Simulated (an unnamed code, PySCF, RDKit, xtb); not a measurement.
**SiCNF: a search for the lowest isomer**

Only the formula SiCNF is given. Aim: find the structure of lowest free energy at 298.15 K, then its properties.

Plan: many cheap relaxations first (GFN2-xTB), then density-functional screening, relaxation at PBE0-D4/def2-TZVP, vibrations and a final energy. The numbers are computed, not measured.

7 further runs of the same task are left out: 7 set aside as unsound or not needed.

## 1. Candidates

All bonding patterns within simple valence rules are listed by program: one Lewis structure each, at most two rings and one unusual centre or charged pair. O–O, O–halogen and N–halogen bonds and N–N–N chains are not drawn. That gives 4 candidates.

```csv
label,SMILES,spin
c144,N#C[Si]F,singlet
c562,FC1=[Si]=N1,singlet
c864,N#C[Si]F,triplet
c958,N#[Si-]=[C+]F,singlet
```

Candidates are built by distance geometry, with a force field where one applies, in up to four conformers (letters a to d). 12 starts with atoms placed at random are added, to find patterns that the rules miss.

## 2. Search with GFN2-xTB

All 17 starts are relaxed the same way. One of them, c144a (enumerated, embedded by distance geometry and MMFF94), in full:

Input file start.xyz:

```xyz
4
c144a
C     -1.252706    -1.080293    -1.550574
F     -1.452827    -1.008725     1.277068
N     -1.769458    -1.012299    -2.567792
Si    -0.432965    -1.191783     0.124519
```

On the command line:

```
$ xtb start.xyz --gfn 2 --opt
```

The log of the run, cut to the lines that bear on the results:

```text
* xtb version 6.7.1
[...]
          :  # basis functions                  22          :
[...]
          :  # electrons                        20          :
[...]
          :  Hamiltonian                  GFN2-xTB          :
[...]
          :  net charge                          0          :
          :  unpaired electrons                  0          :
[...]
   *** convergence criteria satisfied after 12 iterations ***
[...]
   *** GEOMETRY OPTIMIZATION CONVERGED AFTER 10 ITERATIONS ***
[...]
   *** convergence criteria satisfied after 3 iterations ***
[...]
         ::                     SUMMARY                     ::
         :::::::::::::::::::::::::::::::::::::::::::::::::::::
         :: total energy             -11.474313350335 Eh    ::
         :: gradient norm              0.000572443202 Eh/a0 ::
         :: HOMO-LUMO gap              2.311254596878 eV    ::
         ::.................................................::
         :: SCC energy               -11.596475286593 Eh    ::
         :: -> isotropic ES            0.021887748917 Eh    ::
         :: -> anisotropic ES          0.002353262048 Eh    ::
         :: -> anisotropic XC          0.007256561115 Eh    ::
         :: -> dispersion             -0.001997682760 Eh    ::
         :: repulsion energy           0.122161936258 Eh    ::
         :: add. restraining           0.000000000000 Eh    ::
         :: total charge              -0.000000000000 e     ::
         :::::::::::::::::::::::::::::::::::::::::::::::::::::
[...]
        10        2.0000           -0.3791741             -10.3179 (HOMO)
        11                         -0.2942370              -8.0066 (LUMO)
[...]
     #   Z          covCN         q      C6AA      α(0)
     1   6          1.787     0.005    31.098     9.013
     2   9          0.705    -0.264    11.933     4.079
     3   7          0.911    -0.215    25.674     7.328
     4  14          1.582     0.474   183.300    28.819
[...]
     #   Z sym  total        # sym  WBO       # sym  WBO       # sym  WBO
 ---------------------------------------------------------------------------
     1   6      3.864 --     3      2.904     4      0.927
     2   9      1.216 --     4      1.173
     3   7      3.026 --     1      2.904     4      0.111
     4  14      2.211 --     2      1.173     1      0.927     3      0.111
 ---------------------------------------------------------------------------
[...]
molecular dipole:
                 x           y           z       tot (Debye)
 q only:        1.192      -0.187       0.532
   full:        0.861      -0.130       0.764       2.944
molecular quadrupole (traceless):
[...]
          | TOTAL ENERGY              -11.474313350335 Eh   |
          | GRADIENT NORM               0.000572443202 Eh/α |
          | HOMO-LUMO GAP               2.311254596878 eV   |
           -------------------------------------------------
[...]
```

## 3. What the search left

17 of the 17 relaxations converged; 10 ended on a minimum already found. 7 distinct structures remain:

```csv
label,start,SMILES after,spin,energy (kcal/mol),note
c144a,drawn and random,N#C[Si]F,singlet,0.0,
c703,random,[C][N][Si][F] ‡,singlet,0.2,
c709,random,[F][C][N][Si] ‡,singlet,38.4,
c570,random and drawn,[F][C]1[N][Si]1 ‡,singlet,46.2,
c864a,drawn,N#C[Si]F,triplet,47.3,
c595,random,[F].[N][C][Si] ‡,singlet,81.5,fell apart
c485,random and drawn,[N][Si][C][F] ‡,singlet,94.6,
```

‡ marks the bonded skeleton alone, with all bonds drawn single: no Lewis structure was assigned that passes a check against the bond lengths.

GFN2-xTB has no spin polarisation, so it can't rank spin states and is rough for open shells.

## 4. Single points on the low minima

A choice of the minima (the low ones first, few conformers of a pattern, up to a cap) and the lowest that fell apart get a single point at r2SCAN-D4/def2-SVP on the tight-binding geometry, and one at HF/STO-3G for comparison. The lowest singlets are also tried as triplets at the same geometry (label ending in t). The first, c144a:

Input file input.yaml:

```yaml
crystal:
  periodic: [false, false, false]
  atoms:
    - {symbol: C, position_ang: [-1.338821, -1.066801, -1.455719]}
    - {symbol: F, position_ang: [-1.527270, -0.998151, 1.158044]}
    - {symbol: "N", position_ang: [-1.744588, -1.014603, -2.528781]}
    - {symbol: Si, position_ang: [-0.297277, -1.213545, 0.109677]}
basis:
  gaussian: {orbitals: def2-SVP}
hamiltonian: {xc: r2scan, dispersion: d4}
scf: {lower_state_search: "off"}
```

On the command line:

```
$ dft run input.yaml --threads 2 --pin off --max-ram 4350MiB --events-out events.jsonl --progress --plain --runs-dir runs
```

The log of the run, cut to the lines that bear on the results:

```text
Warning: RAYON_NUM_THREADS=2 ignored (pool sized by the plan → 2); use --threads N
Functional definition: r2SCAN
  name "r2SCAN"
[...]
674 factors; their error is unknown
[...]
mean field -13110.88922342 eV, -481.8162920809 hartree, gradient 3.1e-6 eV, S^2 0.000000; 0 other end points of the search recorded, 0 dependent functions left out
reference -13110.88923025 eV, -481.8162923316 hartree; 18, 18 occupied and 42, 42 virtual orbitals, 674 factors
Total energy: -13110.90701472 eV, -481.8169458990 hartree
Checks for a lower state left out: stability, starts, cluster_reference, orbital_swaps, neighbouring_geometries, increment
```

Wall time 0.75 s (2 threads of Arm Neoverse V2, shared host).

Relative energies in kcal/mol, each column from its lowest structure that stays in one piece:

| label | SMILES | spin | GFN2-xTB | HF/STO-3G | r2SCAN-D4/def2-SVP |
| --- | --- | --- | --- | --- | --- |
| c703 | [C][N][Si][F] ‡ | singlet | 0.2 | 0.0 | 0.0 |
| c144a | N#C[Si]F | singlet | 0.0 | 1.5 | 2.1 |
| c864a | N#C[Si]F | triplet | 47.3 | 39.9 | 38.0 |
| c570 | [F][C]1[N][Si]1 ‡ | singlet | 46.2 | 43.4 | 42.4 |
| c703t | [C][N][Si][F] ‡ | triplet | – | – | 55.8 |
| c709 | [F][C][N][Si] ‡ | singlet | 38.4 | 67.1 | 59.6 |
| c570t | [F][C]1[N][Si]1 ‡ | triplet | – | – | 97.2 |
| c595 | [F].[N][C][Si] ‡ | singlet | 81.5 | 159.6 | 119.6 |

‡ marks the bonded skeleton alone, with all bonds drawn single: no Lewis structure was assigned that passes a check against the bond lengths.

## 5. Relaxing the best candidates

3 candidates are relaxed at PBE0-D4/def2-TZVP (chosen among the lowest in one piece, with other spins of them). The first, c703:

Input file input.yaml:

```yaml
crystal:
  periodic: [false, false, false]
  atoms:
    - {symbol: C, position_ang: [0.628677, -0.071030, 1.899091]}
    - {symbol: F, position_ang: [0.136189, -2.062673, -1.018570]}
    - {symbol: N, position_ang: [0.598802, -0.407681, 0.774652]}
    - {symbol: Si, position_ang: [0.695633, -0.537966, -0.966022]}
basis:
  gaussian:
    orbitals: def2-TZVP
total_charge: 0
hamiltonian:
  xc: pbe0
  dispersion: d4
scf:
  lower_state_search: off
relax:
  f_tol: 0.003
```

On the command line:

```
$ dft run input.yaml --threads 2 --pin off --max-ram 4350MiB --events-out events.jsonl --progress --plain --runs-dir runs
```

The log of the run, cut to the lines that bear on the results:

```text
Warning: RAYON_NUM_THREADS=2 ignored (pool sized by the plan → 2); use --threads N
[...]
Functional definition: PBE0
  name "PBE0"
[...]
759 factors; their error is unknown
[...]
mean field -13114.73328076 eV, -481.9575585824 hartree, gradient 2.4e-6 eV, S^2 0.000000; 0 other end points of the search recorded, 0 dependent functions left out
[...]
reference -13114.73330286 eV, -481.9575593946 hartree; 18, 18 occupied and 112, 112 virtual orbitals, 759 factors
relax step   1: F+E_penalty+E_count = -13114.80624185 eV  Δ(F+E_penalty+E_count) = +0.000e0 eV  max|allowed force component| = 8.626e-1 eV/Å  Δτ_max = 0.0000 Å  (16 SCF iters, accepted)
[...]
relax step   7: F+E_penalty+E_count = -13114.83267290 eV  Δ(F+E_penalty+E_count) = -3.105e-5 eV  max|allowed force component| = 2.526e-2 eV/Å  Δτ_max = 0.0052 Å  (21 SCF iters, accepted)
[...]
relax step   8: F+E_penalty+E_count = -13114.83267773 eV  Δ(F+E_penalty+E_count) = -4.835e-6 eV  max|allowed force component| = 2.634e-3 eV/Å  Δτ_max = 0.0009 Å  (22 SCF iters, accepted)
Total energy: -13114.83269995 eV, -481.9612121703 hartree
Atom 0 at     0.645336    -0.022937     1.915218 Å, force    -0.000110    -0.000944    -0.002634 eV/Å
Atom 1 at     0.140268    -2.066941    -1.085742 Å, force     0.000022     0.000124     0.000334 eV/Å
Atom 2 at     0.590777    -0.420841     0.808181 Å, force     0.000012     0.000642     0.002337 eV/Å
Atom 3 at     0.682919    -0.568630    -0.948505 Å, force     0.000076     0.000178    -0.000036 eV/Å
Dipole moment:     0.057083     0.052101    -0.452289 e Å
Checks for a lower state left out: stability, starts, cluster_reference, orbital_swaps, neighbouring_geometries, increment
```

It took 9.9 s on 2 threads of Arm Neoverse V2, shared host.

Energy change by step (eV): 0.0000, -0.0193, -0.0257, -0.0259, -0.0261, -0.0264, -0.0264, -0.0264.

After the run. Bond lengths: C1–N3 1.178 Å, F2–Si4 1.599 Å, N3–Si4 1.765 Å. Angles: C1–N3–Si4 164.0°, F2–Si4–N3 98.4°.

## 6. The relaxed candidates

```
label     spin  r2SCAN-D4/def2-SVP (kcal/mol)  PBE0-D4/def2-TZVP, relaxed (kcal/mol)   time
 c703  singlet                            0.0                                    0.0  9.9 s
c144a  singlet                            2.1                                    3.3  8.7 s
c864a  triplet                           38.0                                   43.6   20 s
```

c703: Bond lengths: C1–N3 1.178 Å, F2–Si4 1.599 Å, N3–Si4 1.765 Å. Angles: C1–N3–Si4 164.0°, F2–Si4–N3 98.4°.

c144a: Bond lengths: C1–N3 1.155 Å, C1–Si4 1.905 Å, F2–Si4 1.601 Å. Angles: N3–C1–Si4 169.9°, C1–Si4–F2 97.3°.

c864a: Bond lengths: C1–N3 1.160 Å, C1–Si4 1.793 Å, F2–Si4 1.592 Å. Angles: N3–C1–Si4 176.1°, C1–Si4–F2 117.0°.

## 7. Harmonic analysis of the finalists

The lowest few in one piece go on as finalists. Harmonic vibrations at PBE0-D4/def2-TZVP test each finalist and give the zero-point energy and the thermal terms. The first, c703:

Input file input.yaml:

```yaml
crystal:
  periodic: [false, false, false]
  atoms:
    - {symbol: C, position_ang: [0.645336, -0.022937, 1.915218]}
    - {symbol: F, position_ang: [0.140268, -2.066941, -1.085742]}
    - {symbol: "N", position_ang: [0.590777, -0.420841, 0.808181]}
    - {symbol: Si, position_ang: [0.682919, -0.568630, -0.948505]}
basis:
  gaussian:
    orbitals: def2-TZVP
hamiltonian:
  xc: pbe0
  dispersion: d4
scf:
  lower_state_search: off
phonons: {}
```

On the command line:

```
$ dft run input.yaml --threads 2 --pin off --max-ram 4350MiB --events-out events.jsonl --progress --plain --runs-dir runs
```

The log of the run, cut to the lines that bear on the results:

```text
Warning: RAYON_NUM_THREADS=2 ignored (pool sized by the plan → 2); use --threads N
[... 2 set-up lines as earlier in the session ...]
[...]
759 factors; their error is unknown
[...]
mean field -13114.76019057 eV, -481.9585474995 hartree, gradient 1.3e-6 eV, S^2 0.000000; 0 other end points of the search recorded, 0 dependent functions left out
[...]
reference -13114.76021280 eV, -481.9585483165 hartree; 18, 18 occupied and 112, 112 virtual orbitals, 759 factors
[...]
759 factors; their error is unknown
mean field -13114.76018995 eV, -481.9585474770 hartree, gradient 3.0e-6 eV, S^2 0.000000; 0 other end points of the search recorded, 0 dependent functions left out
[...]
reference -13114.76021218 eV, -481.9585482940 hartree; 18, 18 occupied and 112, 112 virtual orbitals, 759 factors
[...]
759 factors; their error is unknown
[...]
759 factors; their error is unknown
mean field -13114.76013526 eV, -481.9585454670 hartree, gradient 3.0e-6 eV, S^2 0.000000; 0 other end points of the search recorded, 0 dependent functions left out
[...]
reference -13114.76015750 eV, -481.9585462842 hartree; 18, 18 occupied and 112, 112 virtual orbitals, 759 factors
Total energy: -13114.83269966 eV, -481.9612121598 hartree
Atom 0 at     0.645336    -0.022937     1.915218 Å, force    -0.000116    -0.000967    -0.002673 eV/Å
Atom 1 at     0.140268    -2.066941    -1.085742 Å, force     0.000010     0.000093     0.000338 eV/Å
Atom 2 at     0.590777    -0.420841     0.808181 Å, force     0.000019     0.000661     0.002340 eV/Å
Atom 3 at     0.682919    -0.568630    -0.948505 Å, force     0.000087     0.000212    -0.000006 eV/Å
Dipole moment:     0.057083     0.052100    -0.452290 e Å
Vibrations: 126.51 134.38 359.03 647.13 872.55 2129.30 cm⁻¹, zero-point energy 0.264638 eV
Checks for a lower state left out: stability, starts, cluster_reference, orbital_swaps, neighbouring_geometries, increment
```

Wall time 27 s (2 threads of Arm Neoverse V2, shared host).

## 8. Thermal terms of the finalists

At 298.15 K and 1 atm, ideal gas, rigid rotor and harmonic oscillator:

```csv
label,SMILES,spin,point group,lowest mode (cm⁻¹),zero-point (kcal/mol),G − E (kcal/mol)
c703,[C][N][Si][F] ‡,singlet,Cs,127,6.1,-11.4
c144a,N#C[Si]F,singlet,Cs,144,6.3,-11.1
c864a,N#C[Si]F,triplet,Cs,153,6.6,-11.2
```

‡ marks the bonded skeleton alone, with all bonds drawn single: no Lewis structure was assigned that passes a check against the bond lengths.

## 9. The final energy

Single points at CCSD(T)/def2-TZVPP on the refined geometries decide the order.

c703, CCSD(T)/def2-TZVPP:

Changes to input.yaml since step 7:

```diff
@@ -8,9 +8,4 @@
 basis:
-  gaussian:
-    orbitals: def2-TZVP
-hamiltonian:
-  xc: pbe0
-  dispersion: d4
-scf:
-  lower_state_search: off
-phonons: {}
+  gaussian: {orbitals: def2-TZVPP}
+total_charge: 0
+correlation: {method: ccsd_t, frozen_orbitals: {"N": 1, F: 1, Si: 5, C: 1}}
```

On the command line:

```
$ dft run input.yaml --threads 2 --pin off --max-ram 4350MiB --events-out events.jsonl --progress --plain --runs-dir runs
```

The log of the run, cut to the lines that bear on the results:

```text
Warning: RAYON_NUM_THREADS=2 ignored (pool sized by the plan → 2); use --threads N
Functional definition: HF
  name "HF"
[...]
851 factors; integrals over basis functions are off by at most 1.3e-3 eV
[...]
mean field -13083.56518437 eV, -480.8121521665 hartree, gradient 5.4e-6 eV, S^2 0.000000; 0 other end points of the search recorded, 0 dependent functions left out; unrestricted orbitals would lower it
8 core orbitals not correlated: weight in the atoms' cores, before any rotation towards them, 1.000 or more for the frozen orbitals, at most 0.000 for the correlated occupied ones
reference -13083.56518437 eV, -480.8121521665 hartree; 10, 10 occupied and 117, 117 virtual orbitals, 851 factors
second order -17.85825647 eV of doubles, -0.00000000 eV of singles
cycle   1  -17.63007240 eV  change    2.3e-1 eV  update   1.2e-1
[...]
cycle  10  -18.28524854 eV  change   -2.0e-5 eV  update   1.5e-5
perturbative correction -0.80923745 eV, -0.0297389279 hartree
Total energy: -13102.65967036 eV, -481.5138615842 hartree
```

Wall time 11 s (2 threads of Arm Neoverse V2, shared host); peak memory 0.72 GiB.

## 10. c144a at CCSD(T)/def2-TZVPP

Input file input.yaml:

```yaml
crystal:
  periodic: [false, false, false]
  atoms:
    - {symbol: C, position_ang: [-1.322762, -1.068957, -1.471447]}
    - {symbol: F, position_ang: [-1.517080, -0.999846, 1.160172]}
    - {symbol: "N", position_ang: [-1.760949, -1.012525, -2.539062]}
    - {symbol: Si, position_ang: [-0.307166, -1.211772, 0.133558]}
basis:
  gaussian: {orbitals: def2-TZVPP}
correlation: {method: ccsd_t, frozen_orbitals: {"N": 1, F: 1, Si: 5, C: 1}}
```

On the command line:

```
$ dft run input.yaml --threads 2 --pin off --max-ram 4350MiB --events-out events.jsonl --progress --plain --runs-dir runs
```

The log of the run, cut to the lines that bear on the results:

```text
Warning: RAYON_NUM_THREADS=2 ignored (pool sized by the plan → 2); use --threads N
[... 2 set-up lines as earlier in the session ...]
[...]
853 factors; integrals over basis functions are off by at most 9.6e-4 eV
[...]
mean field -13083.11746904 eV, -480.7956989318 hartree, gradient 2.1e-6 eV, S^2 0.000000; 1 other end points of the search recorded, 0 dependent functions left out; unrestricted orbitals would lower it
8 core orbitals not correlated: weight in the atoms' cores, before any rotation towards them, 1.000 or more for the frozen orbitals, at most 0.000 for the correlated occupied ones
reference -13083.11746904 eV, -480.7956989318 hartree; 10, 10 occupied and 117, 117 virtual orbitals, 853 factors
second order -18.30959819 eV of doubles, -0.00000000 eV of singles
cycle   1  -17.88204200 eV  change    4.3e-1 eV  update   1.2e-1
[...]
cycle  10  -18.59225073 eV  change    1.1e-5 eV  update   1.7e-5
perturbative correction -0.83605197 eV, -0.0307243432 hartree
Total energy: -13102.54577174 eV, -481.5096758869 hartree
```

Wall time 11 s (2 threads of Arm Neoverse V2, shared host); peak memory 0.72 GiB.

For c703, c144a the log finds that unrestricted Hartree-Fock orbitals lie lower, a sign to watch the closed-shell reference there.

## 11. The ranking

Energies in kcal/mol from c703; G adds the thermal terms to the CCSD(T)/def2-TZVPP energy. The columns left of the relaxed level are at the tight-binding geometries.

| label | SMILES | spin | HF/STO-3G | r2SCAN-D4/def2-SVP | PBE0-D4/def2-TZVP | HF/def2-TZVPP | MP2/def2-TZVPP | CCSD(T)/def2-TZVPP | G | share at equilibrium | T1 |
| --- | --- | --- | --- | --- | --- | --- | --- | --- | --- | --- | --- |
| c703 | [C][N][Si][F] ‡ | singlet | 0.0 | 0.0 | 0.0 | 0.0 | 0.0 | 0.0 | 0.0 | 99.3 % | 0.017 |
| c144a | N#C[Si]F | singlet | 1.5 | 2.1 | 3.3 | 10.3 | -0.1 | 2.6 | 2.9 | 0.7 % | 0.016 |
| c864a | N#C[Si]F | triplet | 39.9 | 38.0 | 43.6 | 38.5 | 50.6 | 49.7 | 49.9 | < 0.1 % | 0.032 |

‡ marks the bonded skeleton alone, with all bonds drawn single: no Lewis structure was assigned that passes a check against the bond lengths.

Lowest found: c703, `[C][N][Si][F]` ‡, a singlet of point group Cs. Bond lengths: C1–N3 1.178 Å, F2–Si4 1.599 Å, N3–Si4 1.765 Å. Angles: C1–N3–Si4 164.0°, F2–Si4–N3 98.4°.

```xyz
4

C     0.6453   -0.0229    1.9152
F     0.1403   -2.0669   -1.0857
N     0.5908   -0.4208    0.8082
Si    0.6829   -0.5686   -0.9485
```

‡ marks the bonded skeleton alone, with all bonds drawn single: no Lewis structure was assigned that passes a check against the bond lengths.

## 12. Density, orbitals and dipole (PBE0/def2-TZVPD)

Input file input.yaml:

```yaml
crystal:
  periodic: [false, false, false]
  atoms:
    - {symbol: C, position_ang: [0.645336, -0.022937, 1.915218]}
    - {symbol: F, position_ang: [0.140268, -2.066941, -1.085742]}
    - {symbol: N, position_ang: [0.590777, -0.420841, 0.808181]}
    - {symbol: Si, position_ang: [0.682919, -0.568630, -0.948505]}
basis:
  gaussian:
    orbitals: def2-TZVPD
hamiltonian:
  xc: pbe0
output: {forces: true, orbitals: {seedname: orbitals}}
```

On the command line:

```
$ dft run input.yaml --threads 2 --pin off --max-ram 4350MiB --events-out events.jsonl --progress --plain --runs-dir runs
```

The log of the run, cut to the lines that bear on the results:

```text
Warning: RAYON_NUM_THREADS=2 ignored (pool sized by the plan → 2); use --threads N
[... 2 set-up lines as earlier in the session ...]
[...]
846 factors; their error is unknown
[...]
mean field -13114.79297141 eV, -481.9597521732 hartree, gradient 2.7e-5 eV, S^2 0.000000; 0 other end points of the search recorded, 0 dependent functions left out
[...]
reference -13114.79300631 eV, -481.9597534558 hartree; 18, 18 occupied and 139, 139 virtual orbitals, 846 factors
Total energy: -13114.79300631 eV, -481.9597534558 hartree
Atom 0 at     0.645336    -0.022937     1.915218 Å, force     0.001443     0.004947     0.004841 eV/Å
Atom 1 at     0.140268    -2.066941    -1.085742 Å, force    -0.008334    -0.023687    -0.005056 eV/Å
Atom 2 at     0.590777    -0.420841     0.808181 Å, force    -0.000948    -0.005056    -0.011375 eV/Å
Atom 3 at     0.682919    -0.568630    -0.948505 Å, force     0.007839     0.023796     0.011591 eV/Å
Dipole moment:     0.057602     0.054629    -0.447308 e Å
```

It took 2 s on 2 threads of Arm Neoverse V2, shared host.

[end of part 1 of 2]
